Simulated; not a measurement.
# A two-dimensional sheet of SnSeS of the 1H type: a line through an energy map

Aim: follow the energy of a two-dimensional sheet of SnSeS of the 1H type (3 atoms in the cell) along one coordinate, lattice constant a of the sheet (both vectors scaled alike), with the other held at thickness: height of S2 above Se3, all heights scaled alike = 3.564 Å.

Computed with an electronic-structure code (DFT PBE+D3(BJ), scalar-relativistic, plane waves, PAW, unless a step's input says otherwise).

## 1. The starting structure

Symmetry: P3m1, No. 156, trigonal system. Conventional cell: a = 3.377 Å, b = 3.377 Å, c = 32.000 Å, α = 90.00°, β = 90.00°, γ = 120.00°. Around Sn (site symmetry 3m) lie 3 S at 2.58 Å and 3 Se at 2.70 Å. S (site symmetry 3m) is surrounded by 3 Sn at 2.58 Å. Se (site symmetry 3m) is surrounded by 3 Sn at 2.70 Å.

Structure file:

```
Sn S Se
1.0
     3.37700    0.00000    0.00000
    -1.68850    2.92457    0.00000
     0.00000    0.00000   32.00000
Sn S Se
1 1 1
Direct
  0.00000 0.00000 0.50185
  0.33333 0.66667 0.55485
  0.33333 0.66667 0.44348
```


## 2. What is varied

Atoms count from 1 in the order of the input.

The lattice constant and the thickness of a sheet are varied, nothing relaxed.

First coordinate, lattice constant a of the sheet (both vectors scaled alike): 7 values from 3.377 to 3.964 Å. Second coordinate, thickness: height of S2 above Se3, all heights scaled alike: 7 values from 2.986 to 3.680 Å.

Nothing else is relaxed. Points are written as (first, second).

## 3. The run at (3.377 Å, 3.564 Å)

Along c the cell is not periodic, so the sheet has no images above or below.

input.yaml reads:

```yaml
crystal:
  lattice:
    - [3.377, 0.0, 0.0]
    - [-1.6885, 2.9245677886, 0.0]
    - [0.0, 0.0, 32.0]
  atoms:
    - { symbol: Sn, position: [0.0, 0.0, 0.5018461757] }
    - { symbol: S, position: [0.3333333333, 0.6666666667, 0.5548513381] }
    - { symbol: Se, position: [0.3333333333, 0.6666666667, 0.4434763381] }
  periodic: [true, true, false]
basis:
  ecutwfc: 420
kpoints:
  mp_grid: { grid: [12, 12, 1] }
hamiltonian:
  xc: pbe
  dispersion: d3bj
scf:
  occupations: { method: gaussian, width: 0.01 }
output:
  forces: true
  stress: true
  eigenvalues: true
```

On the command line:

```bash
$ dft run input.yaml --threads 1 --pin off --max-ram 3072MiB --backend cpu --events-out ev --progress --plain --runs-dir out
```

The program printed, shortened:

```text
Warning: RAYON_NUM_THREADS=1 ignored (pool sized by the plan → 1); use --threads N
[...]
Pseudopotentials: kind: paw
Pseudopotential: Sn, paw, valence charge 14, recommended cutoff 420 eV (normal), Sn.paw
Pseudopotential: S, paw, valence charge 6, recommended cutoff 420 eV (normal), S.paw
Pseudopotential: Se, paw, valence charge 16, recommended cutoff 420 eV (normal), Se.paw
Functional definition: PBE
[...]
Crystal: 3 atoms, lattice volume = 316.040 Å³
Basis set: ecut = 420 eV, 6227 PW (Γ), exchange–correlation on 48×48×432 points (8 copies of the dense FFT grid, shifted against one another)
Bands: 22, of which v1, the nominal top of the filled ones, is band 18 counted from 1 (17 counted from 0)
Symmetry: 6 space group operations
Space group: P3m1 (ITA 156), of the structure as read, at distance tolerance 6.8e-5 Å
k-points: 19 of 144 (time reversal used)
[...]
SCF iter   1: F=—  HF=-12395.776644 eV  |F-HF|=—  |Δ(HF+E_count)|=         —  Δρ=1.30e-3  dr2=2.70e-2  ethr=1.77e-3  ⟨swp⟩=16.7  Hψ=3708  notcnv=0
[...]
SCF iter   8: F=-12395.778270 eV  HF=-12395.778269 eV  |F-HF|=5.30e-8  |Δ(HF+E_count)|=   2.73e-7  Δρ=1.95e-6  dr2=1.49e-8  ethr=2.78e-10  ⟨swp⟩=12.4  Hψ=2408  notcnv=0
[...]
SCF converged after 8 iterations
Free energy (F): -12395.778270 eV
[...]
E sigma→0 (E₀):  -12395.778196 eV
Entropy (-TS):   -0.000147 eV (-0.049 meV/atom)
Fermi energy:    -5.358979 eV
[...]
--- Forces (eV/Å), atoms counted from 1 ---
  atom   1  Sn     0.00000000    -0.00000000     0.87275493
  atom   2  S     -0.00000000     0.00000000    -0.65688808
  atom   3  Se    -0.00000000     0.00000000    -0.21583843
[...]
--- 2D stress c σ (N/m, compression-positive) ---
        8.857493      -0.000000       0.000000
       -0.000000       8.857493       0.000000
        0.000000       0.000000       0.000000
  P = ½ c Tr σ = 8.8575 N/m
--- Band table (eV; the first three rows and the last of 19) ---
  k-point 0: bands = ["-52.8820", "-52.8820", "-52.8771", "-52.8771", "-52.8767", "-27.2152", "-27.2152", "-27.1150", "-27.0509", "-27.0509", "-20.3208", "-18.8992", "-12.9415", "-8.5289", "-5.7109", "-5.7109", "-4.7542", "-4.7542", "-4.1931", "-0.8659 (-0.8669°)", "-0.1971", "0.0731"]
[...]
  ° read free of the cell's end (the report's vacuum.weakly_bound_levels)
```

It took 9.8 s on 1 thread of Intel Xeon Platinum 8488C (Sapphire Rapids), shared host; peak memory 0.56 GiB.

This gives work function 5.65 eV (top face), 5.07 eV (bottom face).

## 4. Grid point (3.475 Å, 3.564 Å)

input.yaml: that of step 3 with these lines changed.

```diff
@@ -2,4 +2,4 @@
   lattice:
-    - [3.377, 0.0, 0.0]
-    - [-1.6885, 2.9245677886, 0.0]
+    - [3.475, 0.0, 0.0]
+    - [-1.7375, 3.0094382782, 0.0]
     - [0.0, 0.0, 32.0]
@@ -23 +23,5 @@
   eigenvalues: true
+  write_density: true
+  write_potential: true
+  elf: true
+  volumetric_format: npy
```

On the command line:

```bash
$ dft run input.yaml --threads 1 --pin off --max-ram 3072MiB --backend cpu --events-out ev --progress --plain --runs-dir out
```

The program printed, shortened:

```text
[...]
WARN: The output density's exchange-correlation potential varies sharply where the density is thin. Do not read a vacuum level from v_tot or v_xc, or from such a field of the output density. On a cell that repeats whose density bears no net charge and no dipole along the vacuum's axis use [...]
SCF converged after 10 iterations
Free energy (F): -12396.016537 eV
[...]
E sigma→0 (E₀):  -12396.016298 eV
Entropy (-TS):   -0.000478 eV (-0.159 meV/atom)
Fermi energy:    -5.445559 eV
[...]
--- Forces (eV/Å), atoms counted from 1 ---
  atom   1  Sn     0.00000000    -0.00000000     0.70364804
  atom   2  S     -0.00000000     0.00000000    -0.90122156
  atom   3  Se     0.00000000     0.00000000     0.19757486
[...]
--- 2D stress c σ (N/m, compression-positive) ---
        4.672536       0.000000       0.000000
        0.000000       4.672536       0.000000
        0.000000       0.000000       0.000000
  P = ½ c Tr σ = 4.6725 N/m
--- Band table (eV; the first three rows and the last of 19) ---
  k-point 0: bands = ["-52.9200", "-52.9200", "-52.9100", "-52.9100", "-52.9071", "-27.2965", "-27.2965", "-27.1991", "-27.1569", "-27.1569", "-19.9883", "-18.6716", "-12.7614", "-8.3059", "-6.0377", "-6.0377", "-5.0961", "-5.0961", "-4.4773", "-1.0718 (-1.0720°)", "-0.3745", "-0.1629"]
[...]
  ° read free of the cell's end (the report's vacuum.weakly_bound_levels)
```

It took 17 s on 1 thread of Intel Xeon Platinum 8488C (Sapphire Rapids), shared host; peak memory 0.56 GiB.

Read from this run: work function 5.72 eV (top face), 5.17 eV (bottom face).

Density in the ac plane at y = 0.667 (fractional), which holds S and Se.

Ten even steps from '0' (0.00 e/Å³) to '9' (30.31 e/Å³):
```
000000
000000
000000
000000
000000
000000
000000
000000
000000
000000
009000
000000
000000
000000
000000
000000
000000
000000
000000
000000
```
Columns run along a and rows up along c, over one cell in 6 and 20 even steps from the bottom left corner. Atoms in the plane (fractional): S at (0.33, 0.55), Se at (0.33, 0.44).

ELF in the same plane.

Ten even steps from '0' (0.00) to '9' (0.80):
```
000000
000000
000000
000000
000000
000000
000000
289820
890981
311133
882881
399930
000000
000000
000000
000000
000000
000000
000000
000000
```
Columns run along a and rows up along c, over one cell in 6 and 20 even steps from the bottom left corner. Atoms in the plane (fractional): S at (0.33, 0.55), Se at (0.33, 0.44).

Both are smooth PAW fields of the valence electrons: close to the nuclei they are not physical.

Outside the cores ELF peaks at 0.93 beside S, off the lines to its neighbours, 0.9 Å from S; 0.85 beside Se, off the lines to its neighbours, 1.0 Å from Se.

## 5. Point (3.670 Å, 3.564 Å)

input.yaml: that of step 4 with these lines changed.

```diff
@@ -2,4 +2,4 @@
   lattice:
-    - [3.475, 0.0, 0.0]
-    - [-1.7375, 3.0094382782, 0.0]
+    - [3.67, 0.0, 0.0]
+    - [-1.835, 3.1783132319, 0.0]
     - [0.0, 0.0, 32.0]
@@ -23,5 +23 @@
   eigenvalues: true
-  write_density: true
-  write_potential: true
-  elf: true
-  volumetric_format: npy
```

On the command line:

```bash
$ dft run input.yaml --threads 1 --pin off --max-ram 3072MiB --backend cpu --events-out ev --progress --plain --runs-dir out
```

The program printed, shortened:

```text
Warning: RAYON_NUM_THREADS=1 ignored (pool sized by the plan → 1); use --threads N
[...]
Pseudopotentials: kind: paw
Pseudopotential: Sn, paw, valence charge 14, recommended cutoff 420 eV (normal), Sn.paw
Pseudopotential: S, paw, valence charge 6, recommended cutoff 420 eV (normal), S.paw
Pseudopotential: Se, paw, valence charge 16, recommended cutoff 420 eV (normal), Se.paw
Functional definition: PBE
[...]
Crystal: 3 atoms, lattice volume = 373.261 Å³
Basis set: ecut = 420 eV, 7307 PW (Γ), exchange–correlation on 50×50×432 points (8 copies of the dense FFT grid, shifted against one another)
Bands: 22, of which v1, the nominal top of the filled ones, is band 18 counted from 1 (17 counted from 0)
Symmetry: 6 space group operations
Space group: P3m1 (ITA 156), of the structure as read, at distance tolerance 7.2e-5 Å
k-points: 19 of 144 (time reversal used)
[...]
SCF converged after 10 iterations
Free energy (F): -12396.155990 eV
[...]
E sigma→0 (E₀):  -12396.155771 eV
Entropy (-TS):   -0.000438 eV (-0.146 meV/atom)
Fermi energy:    -5.615509 eV
[...]
--- Forces (eV/Å), atoms counted from 1 ---
  atom   1  Sn     0.00000000     0.00000000     0.19872336
  atom   2  S     -0.00000000    -0.00000000    -1.28967185
  atom   3  Se     0.00000000    -0.00000000     1.09094995
[...]
--- 2D stress c σ (N/m, compression-positive) ---
       -0.773472      -0.000000      -0.000000
       -0.000000      -0.773472      -0.000000
        0.000000       0.000000       0.000000
  P = ½ c Tr σ = -0.7735 N/m
--- Band table (eV; the first three rows and the last of 19) ---
  k-point 0: bands = ["-52.8504", "-52.8504", "-52.8385", "-52.8385", "-52.8351", "-27.4688", "-27.4688", "-27.3789", "-27.3614", "-27.3614", "-19.3636", "-18.2503", "-12.4527", "-7.8783", "-6.5257", "-6.5257", "-5.5364", "-5.5364", "-5.0480", "-1.7828", "-1.0691", "-1.0691"]
[...]
  ° read free of the cell's end (the report's vacuum.weakly_bound_levels)
```

It took 15 s on 1 thread of Intel Xeon Platinum 8488C (Sapphire Rapids), shared host; peak memory 0.59 GiB.

From the log: work function 5.83 eV (top face), 5.40 eV (bottom face).

## 6. Point (3.768 Å, 3.564 Å)

input.yaml: that of step 5 with these lines changed.

```diff
@@ -2,4 +2,4 @@
   lattice:
-    - [3.67, 0.0, 0.0]
-    - [-1.835, 3.1783132319, 0.0]
+    - [3.768, 0.0, 0.0]
+    - [-1.884, 3.2631837215, 0.0]
     - [0.0, 0.0, 32.0]
```

On the command line:

```bash
$ dft run input.yaml --threads 1 --pin off --max-ram 3072MiB --backend cpu --events-out ev --progress --plain --runs-dir out
```

The program printed, shortened:

```text
Warning: RAYON_NUM_THREADS=1 ignored (pool sized by the plan → 1); use --threads N
[...]
Pseudopotentials: kind: paw
Pseudopotential: Sn, paw, valence charge 14, recommended cutoff 420 eV (normal), Sn.paw
Pseudopotential: S, paw, valence charge 6, recommended cutoff 420 eV (normal), S.paw
Pseudopotential: Se, paw, valence charge 16, recommended cutoff 420 eV (normal), Se.paw
Functional definition: PBE
[...]
Crystal: 3 atoms, lattice volume = 393.462 Å³
Basis set: ecut = 420 eV, 7715 PW (Γ), exchange–correlation on 54×54×432 points (8 copies of the dense FFT grid, shifted against one another)
Bands: 22, of which v1, the nominal top of the filled ones, is band 18 counted from 1 (17 counted from 0)
Symmetry: 6 space group operations
Space group: P3m1 (ITA 156), of the structure as read, at distance tolerance 7.3e-5 Å
k-points: 19 of 144 (time reversal used)
[...]
SCF converged after 8 iterations
Free energy (F): -12396.082326 eV
[...]
E sigma→0 (E₀):  -12396.082252 eV
Entropy (-TS):   -0.000147 eV (-0.049 meV/atom)
Fermi energy:    -5.822771 eV
[...]
--- Forces (eV/Å), atoms counted from 1 ---
  atom   1  Sn     0.00000000     0.00000000     0.11679583
  atom   2  S     -0.00000000    -0.00000000    -1.33079886
  atom   3  Se     0.00000000    -0.00000000     1.21401015
[...]
--- 2D stress c σ (N/m, compression-positive) ---
       -2.910198       0.000000       0.000000
        0.000000      -2.910198       0.000000
        0.000000       0.000000       0.000000
  P = ½ c Tr σ = -2.9102 N/m
--- Band table (eV; the first three rows and the last of 19) ---
  k-point 0: bands = ["-52.9030", "-52.9030", "-52.8859", "-52.8859", "-52.8808", "-27.5463", "-27.5463", "-27.4656", "-27.4542", "-27.4542", "-19.1309", "-18.1020", "-12.3537", "-7.7099", "-6.7152", "-6.7152", "-5.7610", "-5.7610", "-5.3499", "-2.1742", "-1.4655", "-1.4655"]
[...]
  ° read free of the cell's end (the report's vacuum.weakly_bound_levels)
```

Wall time 12 s (1 thread of Intel Xeon Platinum 8488C (Sapphire Rapids), shared host); peak memory 0.59 GiB.

From the log: work function 6.03 eV (top face), 5.61 eV (bottom face).

## 7. The run at (3.866 Å, 3.564 Å)

input.yaml: that of step 6 with these lines changed.

```diff
@@ -2,4 +2,4 @@
   lattice:
-    - [3.768, 0.0, 0.0]
-    - [-1.884, 3.2631837215, 0.0]
+    - [3.866, 0.0, 0.0]
+    - [-1.933, 3.348054211, 0.0]
     - [0.0, 0.0, 32.0]
```

On the command line:

```bash
$ dft run input.yaml --threads 1 --pin off --max-ram 3072MiB --backend cpu --events-out ev --progress --plain --runs-dir out
```

The program printed, shortened:

```text
[...]
SCF converged after 8 iterations
Free energy (F): -12395.929759 eV
[...]
E sigma→0 (E₀):  -12395.929704 eV
Entropy (-TS):   -0.000110 eV (-0.037 meV/atom)
Fermi energy:    -5.998258 eV
[...]
--- Forces (eV/Å), atoms counted from 1 ---
  atom   1  Sn     0.00000000     0.00000000     0.07372612
  atom   2  S     -0.00000000     0.00000000    -1.32991303
  atom   3  Se     0.00000000     0.00000000     1.25619573
[...]
--- 2D stress c σ (N/m, compression-positive) ---
       -4.530805      -0.000000       0.000000
       -0.000000      -4.530805      -0.000000
        0.000000       0.000000       0.000000
  P = ½ c Tr σ = -4.5308 N/m
--- Band table (eV; the first three rows and the last of 19) ---
  k-point 0: bands = ["-52.9646", "-52.9646", "-52.9418", "-52.9418", "-52.9348", "-27.6189", "-27.6189", "-27.5476", "-27.5398", "-27.5398", "-18.9277", "-17.9744", "-12.2775", "-7.5573", "-6.8702", "-6.8702", "-5.9599", "-5.9599", "-5.6338", "-2.5372", "-1.8202", "-1.8202"]
[...]
```

Run time: 14 s. Hardware: 1 thread of Intel Xeon Platinum 8488C (Sapphire Rapids), shared host; peak memory 0.62 GiB.

Read from this run: work function 6.21 eV (top face), 5.79 eV (bottom face).

## 8. The run at (3.964 Å, 3.564 Å)

input.yaml: that of step 7 with these lines changed.

```diff
@@ -2,4 +2,4 @@
   lattice:
-    - [3.866, 0.0, 0.0]
-    - [-1.933, 3.348054211, 0.0]
+    - [3.964, 0.0, 0.0]
+    - [-1.982, 3.4329247006, 0.0]
     - [0.0, 0.0, 32.0]
```

On the command line:

```bash
$ dft run input.yaml --threads 1 --pin off --max-ram 3072MiB --backend cpu --events-out ev --progress --plain --runs-dir out
```

The program printed, shortened:

```text
[...]
SCF converged after 10 iterations
Free energy (F): -12395.715902 eV
[...]
E sigma→0 (E₀):  -12395.715853 eV
Entropy (-TS):   -0.000098 eV (-0.033 meV/atom)
Fermi energy:    -6.111065 eV
[...]
--- Forces (eV/Å), atoms counted from 1 ---
  atom   1  Sn     0.00000000    -0.00000000     0.01567749
  atom   2  S     -0.00000000     0.00000000    -1.30046241
  atom   3  Se     0.00000000     0.00000000     1.28479515
[...]
--- 2D stress c σ (N/m, compression-positive) ---
       -5.702383      -0.000000       0.000000
       -0.000000      -5.702383       0.000000
        0.000000       0.000000       0.000000
  P = ½ c Tr σ = -5.7024 N/m
--- Band table (eV; the first three rows and the last of 19) ---
  k-point 0: bands = ["-53.0045", "-53.0045", "-52.9787", "-52.9787", "-52.9708", "-27.6908", "-27.6908", "-27.6284", "-27.6226", "-27.6226", "-18.7411", "-17.8569", "-12.2180", "-7.4132", "-6.9961", "-6.9961", "-6.1184", "-6.1184", "-5.8893", "-2.8613", "-2.1352", "-2.1352"]
[...]
```

It took 13 s on 1 thread of Intel Xeon Platinum 8488C (Sapphire Rapids), shared host; peak memory 0.63 GiB.

This gives work function 6.32 eV (top face), 5.90 eV (bottom face); gap on the mesh 16 meV, too small against the smearing to count.

## 9. The line in numbers

| lattice constant a of the sheet (both vectors scaled alike) (Å) | step | energy (meV/atom) | slope (meV/atom per Å) | band gap on the k-mesh (eV) |
| --- | --- | --- | --- | --- |
| 3.377 | 3 | 126 | −1078 | 0.000 |
| 3.475 | 4 | 46 | −585 | 0.000 |
| 3.572 | – | 6 | −239 | 0.000 |
| 3.670 | 5 | 0 | 102 | 0.000 |
| 3.768 | 6 | 25 | 395 | 0.000 |
| 3.866 | 7 | 75 | 631 | 0.000 |
| 3.964 | 8 | 147 | 815 | 0.016 |

Energies count from the lowest point of the line. Rows without a step come from runs not printed here or follow by symmetry. Slopes come from the forces and the stress, not from differences of energies.

Along the line the energy is lowest at 3.670 Å. A fit to energies and slopes at the lowest point and its two neighbours puts the minimum at 3.6372 Å, with a curvature of about 3200 meV/atom per Å². The highest point, at 3.964 Å, lies 147 meV/atom above the lowest. This is one cut through a surface in two coordinates; the map's lowest point lies off it. The gap on the mesh closes on part of the grid.
